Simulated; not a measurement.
I need a single point in a Gaussian basis of CH₅F₃Si₂, SMILES FC(F)(F)[SiH2][SiH3]. Use the program, Python API. Settings: PBE0-DH, STO-3G basis, multiplicity 1.

```xyz
11

F     1.4267   -1.1691   -1.2696
C     1.5835   -0.4772   -0.0841
F     1.4898   -1.3558    0.9780
F     2.8229    0.1328   -0.0683
Si    0.2503    0.8221    0.0612
Si   -1.7579   -0.1558    0.0365
H     0.4191    1.5580    1.3229
H     0.3519    1.7567   -1.0693
H    -1.9247   -0.8920   -1.2253
H    -2.8041    0.8710    0.1511
H    -1.8575   -1.0907    1.1669
```

`energy_ch5f3si2.py`:
```python
from pathlib import Path
import logging
import sys

import dft
from ase import Atoms

logging.basicConfig(stream=sys.stdout, format="%(levelname)s:%(name)s:%(message)s")
log = logging.getLogger("run")
log.setLevel(logging.INFO)

BASIS_SET = "STO-3G"


def main() -> None:
    atoms = Atoms(["F", "C", "F", "F", "Si", "Si", "H", "H", "H", "H", "H"], positions=[
        [1.4267, -1.1691, -1.2696],
        [1.5835, -0.4772, -0.0841],
        [1.4898, -1.3558, 0.978],
        [2.8229, 0.1328, -0.0683],
        [0.2503, 0.8221, 0.0612],
        [-1.7579, -0.1558, 0.0365],
        [0.4191, 1.558, 1.3229],
        [0.3519, 1.7567, -1.0693],
        [-1.9247, -0.892, -1.2253],
        [-2.8041, 0.871, 0.1511],
        [-1.8575, -1.0907, 1.1669],
    ])
    molecule = dft.Crystal.molecule_from_ase(atoms)

    job = (
        molecule.calculation()
        .basis(gaussian=BASIS_SET)
        .functional(dft.LibraryFunctional("PBE0-DH"))
        .scf(lower_state_search="light")
        .orbitals()
    )
    result = job.run(threads=1, runs_dir="ch5f3si2_runs")
    summary = result.report

    log.info(f"E = {summary['free_energy_ev']:.6f} eV = {summary['free_energy_ev'] / 27.211386246:.7f} Ha")
    print("converged:", summary["converged"], " doubts:", summary["published_state_doubts"] or "none")

    lines = Path(summary["orbitals_path"]).read_text().splitlines()
    field_of = lambda key: [line.split("=")[1].strip() for line in lines if line.startswith(key)]
    orbitals = [(27.211386 * float(e), s, float(n)) for e, s, n in zip(field_of("Ene="), field_of("Spin="), field_of("Occup="))]
    homo = max(e for e, _, n in orbitals if n > 0.5)
    lumo = min(e for e, _, n in orbitals if n < 0.5)
    log.info(f"HOMO {homo:.3f} eV, LUMO {lumo:.3f} eV, gap {lumo - homo:.3f} eV")


if __name__ == "__main__":
    main()
```

Output of `python energy_ch5f3si2.py`:
```text
INFO:run:E = -24693.798029 eV = -907.4803395 Ha
converged: True  doubts: none
INFO:run:HOMO -6.488 eV, LUMO 8.237 eV, gap 14.726 eV
```

Caveats:
- These settings explore the input space; basis and method may be short of convergence.
- The geometry is a force-field or estimated start, not a minimum of this method, and the basis set is short of its limit.
- Levels such as HOMO and LUMO are orbital energies: with these approximate functionals they aren't the ionisation energy and electron affinity, and their gap isn't the fundamental gap.
- For a double hybrid the total adds scaled second-order correlation to the self-consistent reference.
- Wall time of the script: 3.2 s on 1 thread of Arm Neoverse V1, on a shared host, peak memory 0.18 GiB.

(Lines on the test bed's own set-up are left out of the output.)
